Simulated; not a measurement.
Born–Oppenheimer molecular dynamics of a periodic cell of 17 atoms, CuSi8Pt8 (host SiPt, host structure Pnma, interstitial Cu). It starts from a relaxed structure.

Level of theory: DFT PBE-D3(BJ), scalar-relativistic, plane waves, PAW. Settings: accuracy low, PAW set soft_1, cutoff 420 eV, k mesh 2x2x2, fermi-dirac smearing 0.15 eV, no spin polarisation.

| Property | Result |
| --- | --- |
| ensemble | NVE (velocity Verlet) |
| time step | 2 fs |
| steps asked | 280 |
| starting velocities drawn for | 3000 K |
| seed | 782001 |

Frames 20 fs apart, positions in Å, forces in eV/Å.

Velocities at 140.0 fs (Å/ps):

```
Si 15.00 -1.44 -2.97
Si 3.56 -5.56 -3.16
Si 2.34 2.26 -4.57
Si 0.13 0.38 -2.44
Pt 0.01 -3.51 1.83
Pt -1.40 3.83 2.68
Pt -1.86 1.17 0.11
Pt -1.54 -2.31 2.86
Si 3.92 -1.48 0.91
Si -2.65 3.09 6.18
Si 0.72 -10.99 -13.21
Si -11.13 1.31 -7.89
Pt 3.22 0.50 -6.15
Pt 2.07 2.35 2.08
Pt 0.29 0.47 0.05
Pt -1.53 0.09 1.27
Cu -3.00 -2.48 -2.56
```

```xyz
17
Lattice="-5.6330 -3.6074 0.0000 5.6330 -3.6074 0.0000 0.0000 0.0000 5.9420" Properties=species:S:1:pos:R:3:forces:R:3 time_fs=140.0 energy_less_start_eV=3.564 T=1278
Si 4.055 -2.819 0.805 -0.60 1.44 -1.14
Si -4.035 -4.601 4.391 0.90 0.75 1.28
Si 1.109 -2.344 2.463 -1.86 -1.06 -0.84
Si -0.442 -4.468 3.287 -1.03 0.72 1.93
Pt 2.578 -3.104 3.979 2.19 -0.84 2.15
Pt -2.505 -4.531 2.137 -0.36 -0.28 0.66
Pt 0.156 -6.195 4.734 -2.04 -0.41 1.30
Pt -0.046 -0.809 1.035 -0.07 -0.60 0.66
Si -1.860 -2.783 0.605 0.53 -0.31 -0.79
Si 1.859 -4.724 5.756 1.06 0.60 -1.95
Si 0.974 -6.500 2.546 0.00 -0.14 -1.01
Si -1.071 -0.874 3.578 -0.82 1.68 -1.70
Pt -2.808 -2.725 4.327 2.06 0.21 0.21
Pt 2.611 -4.937 1.995 1.29 0.86 -0.11
Pt -0.112 -2.513 4.741 -1.22 -2.40 0.68
Pt 0.006 -4.378 1.067 -0.34 0.49 -0.78
Cu 1.933 -2.244 0.360 0.31 -0.71 -0.52
17
Lattice="-5.6330 -3.6074 0.0000 5.6330 -3.6074 0.0000 0.0000 0.0000 5.9420" Properties=species:S:1:pos:R:3:forces:R:3 time_fs=160.0 energy_less_start_eV=3.469 T=1326
Si 4.234 -2.700 0.660 -2.18 1.34 -0.79
Si -3.917 -4.624 4.405 -0.13 0.94 0.63
Si 1.061 -2.397 2.378 -0.29 -1.63 1.63
Si -0.494 -4.425 3.376 -0.55 0.14 0.80
Pt 2.593 -3.177 4.034 0.33 1.21 0.85
Pt -2.537 -4.463 2.191 -0.46 -1.86 -1.03
Pt 0.105 -6.178 4.741 0.01 -1.09 -0.40
Pt -0.079 -0.868 1.090 -1.52 -1.23 -1.63
Si -1.783 -2.812 0.559 -0.95 0.46 -0.59
Si 1.893 -4.665 5.723 0.56 -1.05 -1.21
Si 1.024 -6.655 2.313 1.21 2.49 2.11
Si -1.250 -0.783 3.368 3.63 -0.09 0.94
Pt -2.732 -2.713 4.215 0.06 0.15 2.39
Pt 2.658 -4.885 2.027 -1.43 -0.07 -3.30
Pt -0.119 -2.519 4.742 -0.60 0.30 -0.99
Pt -0.026 -4.373 1.085 0.95 0.08 -0.37
Cu 1.903 -2.311 0.307 1.39 -0.08 0.97
17
Lattice="-5.6330 -3.6074 0.0000 5.6330 -3.6074 0.0000 0.0000 0.0000 5.9420" Properties=species:S:1:pos:R:3:forces:R:3 time_fs=180.0 energy_less_start_eV=3.098 T=1505
Si 4.131 -2.430 0.429 -0.87 -1.45 1.00
Si -3.814 -4.544 4.515 -1.06 -0.98 0.41
Si 0.956 -2.638 2.462 0.34 0.29 0.47
Si -0.633 -4.372 3.561 -0.70 -0.89 -1.63
Pt 2.623 -3.228 4.102 1.53 2.52 -1.63
Pt -2.578 -4.431 2.226 -0.44 -2.69 -1.99
Pt 0.054 -6.183 4.742 1.26 -1.32 -0.59
Pt -0.134 -0.946 1.121 0.03 1.19 -1.01
Si -1.814 -2.791 0.451 -0.58 0.19 1.10
Si 1.987 -4.741 5.555 -1.41 -1.19 1.95
Si 1.181 -6.544 2.298 -1.30 0.26 0.45
Si -1.031 -0.678 3.254 1.04 -0.12 1.26
Pt -2.652 -2.698 4.146 -0.48 0.48 1.97
Pt 2.684 -4.830 2.002 -0.34 1.33 -3.45
Pt -0.135 -2.520 4.728 1.76 2.06 -0.13
Pt -0.040 -4.364 1.095 1.73 -0.04 -0.31
Cu 1.943 -2.384 0.313 -0.51 0.38 2.11
17
Lattice="-5.6330 -3.6074 0.0000 5.6330 -3.6074 0.0000 0.0000 0.0000 5.9420" Properties=species:S:1:pos:R:3:forces:R:3 time_fs=200.0 energy_less_start_eV=3.479 T=1321
Si 3.950 -2.314 0.310 2.17 -0.92 1.06
Si -3.832 -4.558 4.675 -0.11 -0.04 -0.04
Si 0.901 -2.855 2.617 0.88 1.28 -0.62
Si -0.847 -4.417 3.572 0.70 -0.34 -0.37
Pt 2.678 -3.236 4.145 1.33 0.65 -0.81
Pt -2.629 -4.449 2.223 -1.49 -1.96 -2.36
Pt 0.025 -6.210 4.736 0.74 0.26 1.06
Pt -0.191 -1.005 1.129 0.91 1.09 -0.78
Si -1.908 -2.752 0.470 0.96 -0.57 0.89
Si 1.917 -4.932 5.588 -0.90 1.47 0.31
Si 1.194 -6.379 2.369 -1.28 -0.85 0.01
Si -0.661 -0.606 3.300 -2.36 -1.32 -0.07
Pt -2.583 -2.675 4.115 -1.62 -0.21 0.98
Pt 2.702 -4.751 1.910 0.84 1.80 -1.02
Pt -0.120 -2.486 4.711 2.01 0.70 0.92
Pt -0.025 -4.358 1.097 0.29 -0.69 -0.76
Cu 1.944 -2.441 0.438 -3.05 -0.35 1.60
17
Lattice="-5.6330 -3.6074 0.0000 5.6330 -3.6074 0.0000 0.0000 0.0000 5.9420" Properties=species:S:1:pos:R:3:forces:R:3 time_fs=220.0 energy_less_start_eV=3.260 T=1427
Si 3.970 -2.340 0.344 -0.53 -1.22 1.28
Si -3.863 -4.581 4.840 1.03 0.83 0.14
Si 0.953 -2.914 2.701 0.39 0.73 -0.31
Si -0.973 -4.507 3.525 1.35 0.64 0.50
Pt 2.760 -3.228 4.172 0.80 0.10 0.13
Pt -2.708 -4.505 2.174 -1.58 -0.46 -1.53
Pt 0.010 -6.235 4.746 0.15 0.34 0.79
Pt -0.231 -1.040 1.123 0.89 1.67 -0.29
Si -1.900 -2.778 0.593 0.40 -0.43 -0.68
Si 1.756 -4.967 5.660 1.83 1.10 -1.81
Si 1.055 -6.310 2.439 0.63 -0.30 -0.30
Si -0.587 -0.697 3.343 -2.93 -0.80 -0.82
Pt -2.545 -2.655 4.105 -2.38 -0.34 1.00
Pt 2.734 -4.640 1.799 0.40 0.22 1.43
Pt -0.067 -2.439 4.711 0.95 -1.32 1.26
Pt -0.003 -4.364 1.088 -1.16 -0.57 0.20
Cu 1.797 -2.513 0.649 -0.24 -0.18 -0.96
17
Lattice="-5.6330 -3.6074 0.0000 5.6330 -3.6074 0.0000 0.0000 0.0000 5.9420" Properties=species:S:1:pos:R:3:forces:R:3 time_fs=240.0 energy_less_start_eV=2.528 T=1780
Si 3.969 -2.524 0.534 -0.20 -0.78 0.15
Si -3.778 -4.510 5.025 0.19 0.18 0.46
Si 1.049 -2.875 2.760 -0.68 0.09 0.84
Si -0.940 -4.518 3.524 0.08 0.72 -0.32
Pt 2.858 -3.216 4.200 0.40 1.02 0.24
Pt -2.815 -4.570 2.098 0.33 0.90 0.43
Pt -0.002 -6.254 4.772 -0.21 -0.46 0.03
Pt -0.253 -1.043 1.110 1.10 2.11 -0.10
Si -1.839 -2.858 0.640 -0.47 0.19 -0.88
Si 1.791 -4.852 5.526 0.43 0.20 -0.44
Si 0.977 -6.296 2.473 0.62 -0.70 -0.19
Si -0.885 -0.882 3.297 -0.57 0.92 0.49
Pt -2.551 -2.643 4.113 -1.41 -0.90 -0.02
Pt 2.774 -4.524 1.713 0.05 -1.59 1.82
Pt 0.006 -2.415 4.735 0.36 -1.24 0.69
Pt -0.002 -4.383 1.080 -1.09 -1.55 0.58
Cu 1.625 -2.591 0.798 1.07 0.88 -3.78
17
Lattice="-5.6330 -3.6074 0.0000 5.6330 -3.6074 0.0000 0.0000 0.0000 5.9420" Properties=species:S:1:pos:R:3:forces:R:3 time_fs=260.0 energy_less_start_eV=3.877 T=1130
Si 3.952 -2.776 0.732 1.37 2.67 -2.03
Si -3.670 -4.412 5.274 -0.92 -0.37 0.67
Si 1.080 -2.814 2.868 0.08 0.04 -1.87
Si -0.880 -4.444 3.492 -0.23 -0.19 -0.23
Pt 2.963 -3.179 4.232 -0.44 3.71 -0.05
Pt -2.917 -4.619 2.027 1.23 1.53 0.82
Pt -0.016 -6.280 4.799 0.17 0.21 -0.22
Pt -0.253 -1.007 1.097 1.32 1.15 0.88
Si -1.828 -2.916 0.575 -0.26 0.47 -0.32
Si 1.868 -4.720 5.349 -2.17 -1.17 1.95
Si 0.976 -6.370 2.483 -0.03 -0.53 0.03
Si -1.216 -0.975 3.299 4.24 0.09 0.46
Pt -2.587 -2.651 4.121 -0.94 -2.32 -0.89
Pt 2.811 -4.440 1.662 -2.52 -3.50 1.69
Pt 0.082 -2.414 4.773 -1.69 -0.17 0.09
Pt -0.022 -4.432 1.085 -0.60 -1.89 0.77
Cu 1.510 -2.626 0.749 1.38 0.29 -1.74
17
Lattice="-5.6330 -3.6074 0.0000 5.6330 -3.6074 0.0000 0.0000 0.0000 5.9420" Properties=species:S:1:pos:R:3:forces:R:3 time_fs=280.0 energy_less_start_eV=3.151 T=1478
Si 4.072 -2.727 0.694 -0.94 1.32 -1.01
Si -3.672 -4.344 5.588 -0.77 0.67 -1.25
Si 1.111 -2.752 2.785 0.25 -0.41 -0.37
Si -0.854 -4.388 3.433 -0.51 -0.50 0.27
Pt 3.058 -3.082 4.263 -1.82 1.13 -0.42
Pt -2.996 -4.638 1.973 1.87 1.47 1.42
Pt -0.025 -6.303 4.821 1.35 0.40 -0.90
Pt -0.228 -0.948 1.100 0.97 -0.03 0.89
Si -1.848 -2.907 0.469 0.36 0.89 0.51
Si 1.719 -4.711 5.377 0.40 -0.18 0.09
Si 0.981 -6.505 2.498 -0.01 0.60 0.32
Si -1.082 -1.029 3.361 0.99 0.91 -0.07
Pt -2.641 -2.699 4.112 -0.93 -1.28 -1.04
Pt 2.806 -4.420 1.645 -1.00 -2.42 1.98
Pt 0.128 -2.419 4.808 -2.77 -0.80 -2.69
Pt -0.054 -4.515 1.104 -0.21 -0.50 1.05
Cu 1.488 -2.649 0.596 2.77 -1.27 1.23
17
Lattice="-5.6330 -3.6074 0.0000 5.6330 -3.6074 0.0000 0.0000 0.0000 5.9420" Properties=species:S:1:pos:R:3:forces:R:3 time_fs=300.0 energy_less_start_eV=3.460 T=1331
Si 4.064 -2.518 0.521 -2.82 -2.00 0.77
Si -3.780 -4.202 5.738 -0.28 0.25 -2.28
Si 1.169 -2.749 2.653 -0.42 -0.86 1.64
Si -0.895 -4.393 3.408 -0.57 -0.23 0.56
Pt 3.119 -2.958 4.285 -2.33 -0.32 -1.57
Pt -3.037 -4.629 1.948 2.51 1.34 1.88
Pt -0.008 -6.318 4.826 2.26 0.39 -1.04
Pt -0.186 -0.889 1.118 -0.29 -0.31 0.01
Si -1.827 -2.785 0.422 0.32 0.51 0.55
Si 1.613 -4.739 5.431 2.25 0.22 -1.02
Si 0.986 -6.558 2.550 0.20 1.68 -0.03
Si -0.804 -0.964 3.407 -2.35 1.15 -0.72
Pt -2.713 -2.773 4.084 -0.12 -0.03 -0.68
Pt 2.781 -4.449 1.667 1.06 -1.86 2.24
Pt 0.122 -2.441 4.797 -1.98 -1.66 -2.18
Pt -0.087 -4.606 1.145 0.94 1.55 1.32
Cu 1.620 -2.732 0.496 1.62 0.17 0.55
17
Lattice="-5.6330 -3.6074 0.0000 5.6330 -3.6074 0.0000 0.0000 0.0000 5.9420" Properties=species:S:1:pos:R:3:forces:R:3 time_fs=320.0 energy_less_start_eV=3.099 T=1505
Si 3.799 -2.508 0.451 4.51 -0.09 1.71
Si -3.911 -4.051 5.627 1.12 -2.27 0.56
Si 1.176 -2.845 2.698 -0.47 0.06 0.00
Si -1.004 -4.431 3.450 0.11 0.04 0.07
Pt 3.135 -2.838 4.274 -1.92 -0.39 -3.52
Pt -3.033 -4.593 1.955 0.97 0.96 0.24
Pt 0.047 -6.322 4.814 -0.09 1.97 0.64
Pt -0.146 -0.834 1.138 -0.07 -0.19 -0.35
Si -1.766 -2.609 0.444 0.03 -1.01 -0.07
Si 1.767 -4.744 5.369 0.46 0.00 -0.20
Si 1.012 -6.403 2.584 -0.17 0.85 -1.16
Si -0.798 -0.778 3.377 -1.56 -1.03 0.00
Pt -2.786 -2.848 4.042 1.40 0.90 -0.39
Pt 2.774 -4.517 1.734 1.21 -1.70 2.64
Pt 0.076 -2.492 4.743 -1.41 -0.60 -0.48
Pt -0.107 -4.672 1.209 0.42 1.00 0.07
Cu 1.824 -2.804 0.434 -4.55 1.49 0.23
17
Lattice="-5.6330 -3.6074 0.0000 5.6330 -3.6074 0.0000 0.0000 0.0000 5.9420" Properties=species:S:1:pos:R:3:forces:R:3 time_fs=340.0 energy_less_start_eV=2.359 T=1861
Si 3.970 -2.559 0.572 -0.10 -1.13 -0.23
Si -3.910 -4.179 5.557 0.92 -1.85 0.66
Si 1.128 -2.937 2.748 0.16 0.82 -1.35
Si -1.095 -4.465 3.505 1.08 0.10 -0.23
Pt 3.114 -2.725 4.202 -1.23 -0.03 -1.11
Pt -3.008 -4.540 1.968 0.04 -0.26 -1.44
Pt 0.105 -6.292 4.811 -0.16 1.46 0.02
Pt -0.108 -0.784 1.151 0.24 -0.28 -0.25
Si -1.700 -2.556 0.463 -0.29 -1.37 -0.09
Si 1.999 -4.742 5.280 -0.55 0.24 0.70
Si 1.024 -6.156 2.498 0.22 -2.14 0.59
Si -0.991 -0.706 3.345 0.79 -1.35 0.75
Pt -2.834 -2.906 3.994 1.17 1.15 0.66
Pt 2.789 -4.614 1.849 0.50 0.19 0.73
Pt 0.000 -2.554 4.679 -1.57 0.43 0.46
Pt -0.117 -4.713 1.274 0.40 3.54 -1.12
Cu 1.814 -2.798 0.393 -1.64 0.47 1.24
17
Lattice="-5.6330 -3.6074 0.0000 5.6330 -3.6074 0.0000 0.0000 0.0000 5.9420" Properties=species:S:1:pos:R:3:forces:R:3 time_fs=360.0 energy_less_start_eV=2.733 T=1682
Si 4.185 -2.731 0.678 -3.67 0.41 -1.28
Si -3.785 -4.503 5.549 0.21 2.77 -1.45
Si 1.093 -2.922 2.648 0.19 0.89 0.12
Si -1.050 -4.490 3.530 0.99 -0.24 -0.41
Pt 3.068 -2.615 4.106 -0.88 -1.19 0.57
Pt -2.980 -4.491 1.953 0.50 -1.29 -2.37
Pt 0.160 -6.233 4.808 0.10 0.17 -0.22
Pt -0.064 -0.743 1.160 1.33 -2.41 0.27
Si -1.675 -2.676 0.478 -0.66 -0.48 0.43
Si 2.164 -4.715 5.276 -0.76 -0.06 0.73
Si 1.052 -6.173 2.475 -0.58 -2.25 0.79
Si -1.086 -0.802 3.412 1.93 -0.07 0.87
Pt -2.859 -2.943 3.961 0.87 0.62 3.02
Pt 2.815 -4.710 1.978 0.14 1.35 -1.83
Pt -0.104 -2.610 4.622 -0.67 0.56 0.74
Pt -0.119 -4.687 1.319 0.42 3.69 -1.48
Cu 1.680 -2.778 0.423 0.55 -2.48 1.49
```

Of the whole run (560 fs, mean temperature of the second half 1560 K): The conserved energy stayed within 0.57 meV per atom of its start (net change 0.34 meV per atom), so the integration is sound. The temperature averaged 0.52 of the 3000 K drawn at the start: a run that starts near a minimum puts about half its kinetic energy into the potential. A run of 0.56 ps of so small a system gives no equilibrium averages. Limits of this set-up: coarse k mesh, odd electron count without spin, low accuracy level.

Run time: 23 min on 2 threads of Arm Neoverse V1 (shared host), peak memory 0.82 GiB.
